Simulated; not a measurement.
**GaSiHO (singlet): wave-function methods side by side, cc-pVDZ**

One table from this session's results is given with a row withheld; the runs are named, their logs left out.

Method: cc-pVDZ, core rule «outside noble gas», up to 20 orbitals frozen; program: unnamed code, Gaussian basis.

To be run: UHF; CCSD(T) on RHF; CCSD(T) on UHF; BCCD(T) on RHF; CISD; CCSDT(Q) on RHF; CCSDT(Q) on UHF; CASSCF and MRCISD+Q, 8 electrons in 8 orbitals; CASSCF and NEVPT2, 8 electrons in 8 orbitals.

23 further runs of the same task are left out: 2 for a known fault of the program, 15 that didn't finish, 6 set aside as unsound or not needed.

## The geometry

The geometry is a PBE0/def2-TZVP stationary point (not a proven minimum). No spin-orbit coupling is included. The filled d shell of Ga may be among the frozen orbitals whatever the setting's name suggests; the logs give the count.

4 atoms, charge 0, spin multiplicity 1.

Atoms are counted from 1 here; the program's logs count them from 0.

Bond lengths: O1–Ga2 1.730 Å, O1–H4 0.950 Å, Ga2–Si3 2.335 Å. Angles: Ga2–O1–H4 180.0°, O1–Ga2–Si3 180.0°.

The first run:

in.yaml

```yaml
crystal:
  periodic: [false, false, false]
  atoms:
    - {symbol: O, position_ang: [0.000000, 0.000000, 1.211275]}
    - {symbol: Ga, position_ang: [0.000000, 0.000000, -0.518425]}
    - {symbol: Si, position_ang: [0.000000, 0.000000, -2.853625]}
    - {symbol: H, position_ang: [0.000000, 0.000000, 2.160775]}
basis:
  gaussian: {orbitals: cc-pVDZ}
magnetization: {spin_polarized: true, initial_magnetization: 0}
hamiltonian: {xc: hf}
output: {orbitals: {seedname: orbitals}}
```

Started as:

```
$ dft run in.yaml --threads 1 --pin off --events-out ev --progress --plain --max-ram 2393MiB
```

Among the steps run: UHF; CCSD(T) on RHF; CCSD(T) on UHF; BCCD(T) on RHF; CISD; CCSDT(Q) on RHF; CCSDT(Q) on UHF; CASSCF and MRCISD+Q, 8 electrons in 8 orbitals; CASSCF and NEVPT2, 8 electrons in 8 orbitals.

One table of the session follows, with a row left open; its other results are not shown here.

```
   method  from RCCSDT(Q) (kJ/mol)
      RHF                   +946.7
      UHF                   +848.5
     RMP2                   +130.5
     UMP2                    +68.3
    RCCSD                    +51.5
    UCCSD                     -5.9
 RCCSD(T)                    +21.5
 UCCSD(T)                    -36.5
  BCCD(T)                    +21.1
   RCCSDT                     +9.4
   UCCSDT                    -57.4
RCCSDT(Q)                        0
UCCSDT(Q)                        ?
```

**Question.** Estimate the row for UCCSDT(Q).

As computed: from RCCSDT(Q) (kJ/mol): -67.3. In the column «from RCCSDT(Q) (kJ/mol)» it is the lowest.

Among the levels timed on like hardware and quicker than the yardstick, those that no quicker one beats, quickest first: RCCSD(T) (5.5 s, +21.5 kJ/mol); BCCD(T) (6 s, +21.1 kJ/mol).

Not comparable, so not listed: CISD (they don't share determinant, frozen orbitals or solution with the rows shown, or repeat one).

To keep in mind: The determinant is far from a pure spin state, so its energy mixes those of several spin states (harmless only where they are near-degenerate, as at dissociation). The report flags that the cluster equations may have other roots. Left out of the table: CASSCF frontier, NEVPT2 frontier, MRCISD frontier, MRCISD+Q frontier (the active space lost an orbital or holds another state than full CI finds). The program flags UCCSD(T), RCCSDT(Q), UCCSDT(Q) as in doubt, so the zero of the table is itself unsure. Warnings: restricted reference is unstable; spin contamination; large T1 diagnostic. Restricted and unrestricted rows rest on different reference determinants; where their highest levels disagree by more than a few hundredths of an eV, they describe different states and don't form one ladder. Warnings in the runs' records: large difference, passed over end, other roots.

Cost: 9 timed runs behind this (inputs of 4 atoms) needed 4.4 s to 3.7 min of wall time each (median 51 s), on one thread of Arm Neoverse N1. Among them: BCCD(T)/cc-pVDZ, 6 s; CCSD(T)/cc-pVDZ (2 runs), 5.5 to 51 s each; CCSDT(Q)/cc-pVDZ (2 runs), 51 s to 3.7 min each. The times give a sense of scale, and aren't a controlled comparison. The hosts were shared, and the program was a development build.
